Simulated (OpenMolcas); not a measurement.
**A workflow on C6H16O2Si (diethoxydimethylsilane)**

We compute the energy (HF/ANO-XS-MB), then a single-point energy (CASSCF(2,2)/ANO-XS-VDZ), then the energy (CASPT2(2,2)/ANO-XS-VDZ) of C6H16O2Si (diethoxydimethylsilane). 

The calculation is run with OpenMolcas 26.06.

### 1 Starting point

C6H16O2Si has 25 atoms, charge 0, and is taken as a singlet. SMILES: `CCO[Si](C)(C)OCC`. The coordinates come from a GFN2-xTB relaxation. This is one conformer, not always the lowest.

Some bond lengths: C1–C2 1.521 Å, C2–O3 1.405 Å, O3–Si4 1.620 Å, Si4–C5 1.897 Å, Si4–C6 1.911 Å, Si4–O7 1.636 Å, O7–C8 1.403 Å, C8–C9 1.522 Å, C1–H10 1.087 Å, C1–H11 1.087 Å, C1–H12 1.086 Å, C2–H13 1.095 Å, C2–H14 1.097 Å, C5–H15 1.085 Å, C5–H16 1.084 Å, C5–H17 1.086 Å. Some angles: C1–C2–O3 109.3°, C2–O3–Si4 128.8°, O3–Si4–C5 103.9°, O3–Si4–C6 113.2°, O3–Si4–O7 105.7°, C5–Si4–C6 111.2°, C5–Si4–O7 112.9°, C6–Si4–O7 109.7°, Si4–O7–C8 128.8°, O7–C8–C9 109.5°.

### 2 A single-point energy at HF/ANO-XS-MB (DKH2) (run 1)

The input, step1.inp:

```
&GATEWAY
COORD
25
angstrom
C       -1.236150      -2.140270       2.739160
C       -1.275140      -1.046970       1.682500
O        0.030950      -0.592620       1.434810
Si       0.537830       0.495900       0.346910
C        2.427200       0.459310       0.510940
C       -0.150000       2.251230       0.662030
O        0.012860      -0.048790      -1.103710
C        0.216640       0.505890      -2.376270
C       -0.364940      -0.421490      -3.433030
H       -0.809100      -1.750150       3.659080
H       -2.240920      -2.504050       2.937180
H       -0.618050      -2.964500       2.394420
H       -1.708670      -1.428550       0.752140
H       -1.890670      -0.207890       2.028770
H        2.820310      -0.526900       0.286060
H        2.749060       0.720130       1.512320
H        2.886960       1.163570      -0.175600
H        0.301640       2.987280       0.002940
H       -1.224800       2.286080       0.497820
H        0.034170       2.575410       1.681550
H        1.290550       0.647450      -2.547330
H       -0.267360       1.488930      -2.427140
H        0.120340      -1.392280      -3.380370
H       -1.429630      -0.557700      -3.262470
H       -0.213100       0.000980      -4.422720
BASIS = ANO-XS-MB
GROUP = NoSym
&SEWARD
RELATIVISTIC = R02E00
&SCF
PRORBITALS = 1 1
```

Started as:

```bash
$ export MOLCAS_MEM=1860
$ pymolcas step1.inp > step1.log
```

What it wrote:

```text
--- Start Module: gateway ---
[...]
--- Stop Module: gateway /rc=_RC_ALL_IS_WELL_ ---
--- Start Module: seward ---
[...]
      Basis functions           65
--- Stop Module: seward /rc=_RC_ALL_IS_WELL_ ---
[...]
--- Start Module: scf ---
[...]
       Convergence after   9 Iterations
[...]
::    Total SCF energy                               -675.1127898675
[...]
      Total spin, S                                     0.0000000000
[...]
      Total electronic charge=   82.000000
      Total            charge=   -0.000000
[...]
      Dipole Moment (debye):
      Origin of the operator (angstrom)=    0.0740   -0.0037    0.0807
                   X= -3.4242E-01               Y=  1.4985E+00               Z= -8.4848E-01           Total=  1.7557E+00
      Quadrupole Moment (debye*angstrom):
[...]
--- Stop Module: scf /rc=_RC_ALL_IS_WELL_ ---
[...]
```

Wall time 4.5 s (1 thread of Arm Neoverse V1, shared host); peak memory 0.41 GiB.

### 3 A single-point energy at CASSCF(2,2)/ANO-XS-VDZ (DKH2, RICD fitting) (run 2)

The input, step2.input:

```
>>> EXPORT MOLCAS_PRINT=2

&GATEWAY
  COORD
  25
  angstrom
  C       -1.236150      -2.140270       2.739160
  C       -1.275140      -1.046970       1.682500
  O        0.030950      -0.592620       1.434810
  Si       0.537830       0.495900       0.346910
  C        2.427200       0.459310       0.510940
  C       -0.150000       2.251230       0.662030
  O        0.012860      -0.048790      -1.103710
  C        0.216640       0.505890      -2.376270
  C       -0.364940      -0.421490      -3.433030
  H       -0.809100      -1.750150       3.659080
  H       -2.240920      -2.504050       2.937180
  H       -0.618050      -2.964500       2.394420
  H       -1.708670      -1.428550       0.752140
  H       -1.890670      -0.207890       2.028770
  H        2.820310      -0.526900       0.286060
  H        2.749060       0.720130       1.512320
  H        2.886960       1.163570      -0.175600
  H        0.301640       2.987280       0.002940
  H       -1.224800       2.286080       0.497820
  H        0.034170       2.575410       1.681550
  H        1.290550       0.647450      -2.547330
  H       -0.267360       1.488930      -2.427140
  H        0.120340      -1.392280      -3.380370
  H       -1.429630      -0.557700      -3.262470
  H       -0.213100       0.000980      -4.422720
  BASIS
  ANO-XS-MB
  GROUP
  NoSym

&SEWARD
  RELATIVISTIC
  R02E00

&RASSCF
  FILEORB
  $CurrDir/step1.ScfOrb
  ALTER
  2
  1 30 41
  1 42 54
  SPIN
  1
  NACTEL
  2 0 0
  INACTIVE
  40
  RAS2
  2
  ORBLISTING
  Nothing
>>> COPY $Project.RunFile RUNFIL1
>>> COPY $Project.RasOrb INPORB

&GATEWAY
  COORD
  25
  angstrom
  C       -1.236150      -2.140270       2.739160
  C       -1.275140      -1.046970       1.682500
  O        0.030950      -0.592620       1.434810
  Si       0.537830       0.495900       0.346910
  C        2.427200       0.459310       0.510940
  C       -0.150000       2.251230       0.662030
  O        0.012860      -0.048790      -1.103710
  C        0.216640       0.505890      -2.376270
  C       -0.364940      -0.421490      -3.433030
  H       -0.809100      -1.750150       3.659080
  H       -2.240920      -2.504050       2.937180
  H       -0.618050      -2.964500       2.394420
  H       -1.708670      -1.428550       0.752140
  H       -1.890670      -0.207890       2.028770
  H        2.820310      -0.526900       0.286060
  H        2.749060       0.720130       1.512320
  H        2.886960       1.163570      -0.175600
  H        0.301640       2.987280       0.002940
  H       -1.224800       2.286080       0.497820
  H        0.034170       2.575410       1.681550
  H        1.290550       0.647450      -2.547330
  H       -0.267360       1.488930      -2.427140
  H        0.120340      -1.392280      -3.380370
  H       -1.429630      -0.557700      -3.262470
  H       -0.213100       0.000980      -4.422720
  BASIS
  ANO-XS-VDZ
  GROUP
  NoSym
  RICD

&SEWARD
  RELATIVISTIC
  R02E00
>>> COPY $Project.RunFile RUNFIL2

&EXPBAS

&RASSCF
  FILEORB
  $Project.ExpOrb
  SPIN
  1
  NACTEL
  2 0 0
  INACTIVE
  40
  RAS2
  2
  ORBLISTING
  Nothing
  ORBAPPEAR
  Compact
```

Started as:

```bash
$ export MOLCAS_MEM=1860
$ pymolcas step2.input > step2.log
```

What it wrote:

```text
--- Start Module: gateway ---
[...]
--- Stop Module: gateway /rc=_RC_ALL_IS_WELL_ ---
[...]
      Basis functions           65
[...]
      Number of active orbitals                  2
[...]
      Spin quantum number                      0.0
[...]
      Active orbitals                            2
[...]
      Number of CSFs                             3
[...]
      Number of root(s) required                 1
[...]
      Convergence after 11 iterations
[...]
      printout of CI-coefficients larger than  0.05 for root  1
      energy=    -675.125528
      conf/sym  11     Coeff  Weight
             1  20   0.99584 0.99169
             3  02  -0.09116 0.00831
      Natural orbitals and occupation numbers for root  1
      sym 1:   1.983379   0.016621
      ************************************************************************************************************************
      *                                                    Final results                                                     *
[...]
::    RASSCF root number  1 Total energy:   -675.12552820
[...]
      Basis functions          117
[...]
--- Start Module: expbas ---
[...]
--- Stop Module: expbas /rc=_RC_ALL_IS_WELL_ ---
--- Start Module: rasscf ---
[...]
      Convergence after 12 iterations
[...]
      Natural orbitals and occupation numbers for root  1
      sym 1:   1.982595   0.017405
      ************************************************************************************************************************
      *                                                    Final results                                                     *
[...]
::    RASSCF root number  1 Total energy:   -675.87007097
[...]
      Total electronic charge=   82.000000
      Total            charge=   -0.000000
[...]
      Dipole Moment (debye):
      Origin of the operator (angstrom)=    0.0740   -0.0037    0.0807
                   X= -4.8076E-01               Y=  1.7022E+00               Z= -1.0924E+00           Total=  2.0789E+00
      Quadrupole Moment (debye*angstrom):
[...]
--- Stop Module: rasscf /rc=_RC_ALL_IS_WELL_ ---
[...]
```

Wall time 14 s (1 thread of Arm Neoverse V1, shared host); peak memory 0.41 GiB.

### 4 A single-point energy at CASPT2(2,2)/ANO-XS-VDZ (DKH2, RICD fitting, ipea shift 0.25 Eh, pt2 variant SS) (run 3)

The input, step3.input:

```
&gateway
  coord
  25
  angstrom
  C       -1.236150      -2.140270       2.739160
  C       -1.275140      -1.046970       1.682500
  O        0.030950      -0.592620       1.434810
  Si       0.537830       0.495900       0.346910
  C        2.427200       0.459310       0.510940
  C       -0.150000       2.251230       0.662030
  O        0.012860      -0.048790      -1.103710
  C        0.216640       0.505890      -2.376270
  C       -0.364940      -0.421490      -3.433030
  H       -0.809100      -1.750150       3.659080
  H       -2.240920      -2.504050       2.937180
  H       -0.618050      -2.964500       2.394420
  H       -1.708670      -1.428550       0.752140
  H       -1.890670      -0.207890       2.028770
  H        2.820310      -0.526900       0.286060
  H        2.749060       0.720130       1.512320
  H        2.886960       1.163570      -0.175600
  H        0.301640       2.987280       0.002940
  H       -1.224800       2.286080       0.497820
  H        0.034170       2.575410       1.681550
  H        1.290550       0.647450      -2.547330
  H       -0.267360       1.488930      -2.427140
  H        0.120340      -1.392280      -3.380370
  H       -1.429630      -0.557700      -3.262470
  H       -0.213100       0.000980      -4.422720
  basis = ANO-XS-VDZ
  group = NoSym
  ricd

&seward
  relativistic = R02E00

&rasscf
  fileorb = $CurrDir/step2.RasOrb
  spin = 1
  nactel = 2 0 0
  inactive = 40
  ras2 = 2
  orblisting = Nothing
  orbappear = Compact

&caspt2
  imaginary = 0.2
```

Started as:

```bash
$ export MOLCAS_MEM=1860
$ pymolcas step3.input > step3.log
```

What it wrote:

```text
--- Start Module: gateway ---
[...]
--- Stop Module: gateway /rc=_RC_ALL_IS_WELL_ ---
[...]
      Basis functions          117
[...]
--- Start Module: rasscf ---
[...]
      Number of active orbitals                  2
[...]
      Spin quantum number                      0.0
[...]
      Active orbitals                            2
[...]
      Number of CSFs                             3
[...]
      Number of root(s) required                 1
[...]
      Convergence after  4 iterations
[...]
      printout of CI-coefficients larger than  0.05 for root  1
      energy=    -675.870071
      conf/sym  11     Coeff  Weight
             1  20   0.99564 0.99130
             3  02  -0.09329 0.00870
      Natural orbitals and occupation numbers for root  1
      sym 1:   1.982595   0.017405
      ************************************************************************************************************************
      *                                                    Final results                                                     *
[...]
::    RASSCF root number  1 Total energy:   -675.87007097
[...]
      Total electronic charge=   82.000000
      Total            charge=   -0.000000
[...]
      Dipole Moment (debye):
      Origin of the operator (angstrom)=    0.0740   -0.0037    0.0807
                   X= -4.8075E-01               Y=  1.7022E+00               Z= -1.0924E+00           Total=  2.0789E+00
      Quadrupole Moment (debye*angstrom):
[...]
--- Stop Module: rasscf /rc=_RC_ALL_IS_WELL_ ---
[...]
--- Start Module: caspt2 ---
[...]
      E2 (Variational):          -0.8127854839
      Total energy:            -676.6828564539
[...]
      Reference weight:           0.77189
[...]
::    CASPT2 Root  1     Total energy:   -676.68285645
[...]
--- Stop Module: caspt2 /rc=_RC_ALL_IS_WELL_ ---
[...]
```

It took 11 s on 1 thread of Arm Neoverse V1, shared host; peak memory 0.09 GiB.

### 5 Results

| quantity | value |
| --- | --- |
| run 1, HF/ANO-XS-MB: total energy | -675.11279 Eh |
| run 1, HF/ANO-XS-MB: dipole moment | 1.76 D |
| run 1, HF/ANO-XS-MB: HOMO energy | -12.77 eV |
| run 1, HF/ANO-XS-MB: LUMO energy | 6.83 eV |
| run 1, HF/ANO-XS-MB: HOMO–LUMO gap | 19.60 eV |
| run 2, CASSCF(2,2)/ANO-XS-VDZ: total energy | -675.87007 Eh |
| run 2, CASSCF(2,2)/ANO-XS-VDZ: dipole moment (CASSCF density) | 2.08 D |
| run 3, CASPT2(2,2)/ANO-XS-VDZ: total energy | -676.68286 Eh |
| run 3, CASPT2(2,2)/ANO-XS-VDZ: dipole moment (CASSCF density) | 2.08 D |

What this shows: Mulliken charges (run 3, CASPT2(2,2)/ANO-XS-VDZ) of the CASSCF density run from -1.02 on C6 to +1.99 on Si4; they depend strongly on the basis.
